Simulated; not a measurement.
**A two-dimensional sheet of HfSeS of the 1H type: a line through an energy map**

Method: DFT PBE+D3(BJ), scalar-relativistic, plane waves, PAW.

### Step 1. Starting point

Symmetry: P3m1, No. 156, trigonal system. The conventional cell has a = 3.362 Å, b = 3.362 Å, c = 32.000 Å, α = 90.00°, β = 90.00°, γ = 120.00°. Hf (site symmetry 3m) has 3 S at 2.51 Å and 3 Se at 2.67 Å as nearest neighbours. S (site symmetry 3m) has 3 Hf at 2.51 Å as nearest neighbours. Se (site symmetry 3m) is surrounded by 3 Hf at 2.67 Å.

As a file:

```cif
data_structure
_symmetry_space_group_name_H-M 'P 1'
_symmetry_Int_Tables_number 1
_cell_length_a 3.3620
_cell_length_b 3.3620
_cell_length_c 32.0000
_cell_angle_alpha 90.000
_cell_angle_beta 90.000
_cell_angle_gamma 120.000
_cell_volume 313.24
loop_
_atom_site_label
_atom_site_type_symbol
_atom_site_fract_x
_atom_site_fract_y
_atom_site_fract_z
_atom_site_occupancy
Hf1 Hf 0.00000 0.00000 0.50260 1
S1 S 0.33333 0.66667 0.55220 1
Se1 Se 0.33333 0.66667 0.44539 1
```


### Step 2. The scan

Atoms count from 1 in the order of the input.

The lattice constant and the thickness of a sheet are varied, nothing relaxed.

The axes are (1) lattice constant a of the sheet (both vectors scaled alike): 7 values from 3.362 to 3.791 Å; (2) thickness: height of S2 above Se3, all heights scaled alike: 7 values from 2.996 to 3.503 Å.

Nothing else is relaxed. Points are written as (first, second).

### Step 3. Grid point (3.362 Å, 3.418 Å)

The sheet is isolated along c: the input cuts the Coulomb interaction between periodic copies.

File input.yaml:

```yaml
crystal:
  lattice:
    - [3.362, 0.0, 0.0]
    - [-1.681, 2.9115774075, 0.0]
    - [0.0, 0.0, 32.0]
  atoms:
    - { symbol: Hf, position: [0.0, 0.0, 0.502602763] }
    - { symbol: S, position: [0.3333333333, 0.6666666667, 0.5521988729] }
    - { symbol: Se, position: [0.3333333333, 0.6666666667, 0.4453863729] }
  periodic: [true, true, false]
basis:
  ecutwfc: 420
kpoints:
  mp_grid: { grid: [9, 9, 1] }
hamiltonian:
  xc: pbe
  dispersion: d3bj
scf:
  occupations: { method: gaussian, width: 0.02 }
output:
  forces: true
  stress: true
  eigenvalues: true
```

On the command line:

```bash
$ dft run input.yaml --threads 1 --pin off --max-ram 3072MiB --backend cpu --events-out ev --progress --plain --runs-dir out
```

**Question.** How long does this run take on 1 thread of Arm Neoverse V1, shared host, and how much memory does it need?

About 14 s, with a peak of 0.48 GiB.
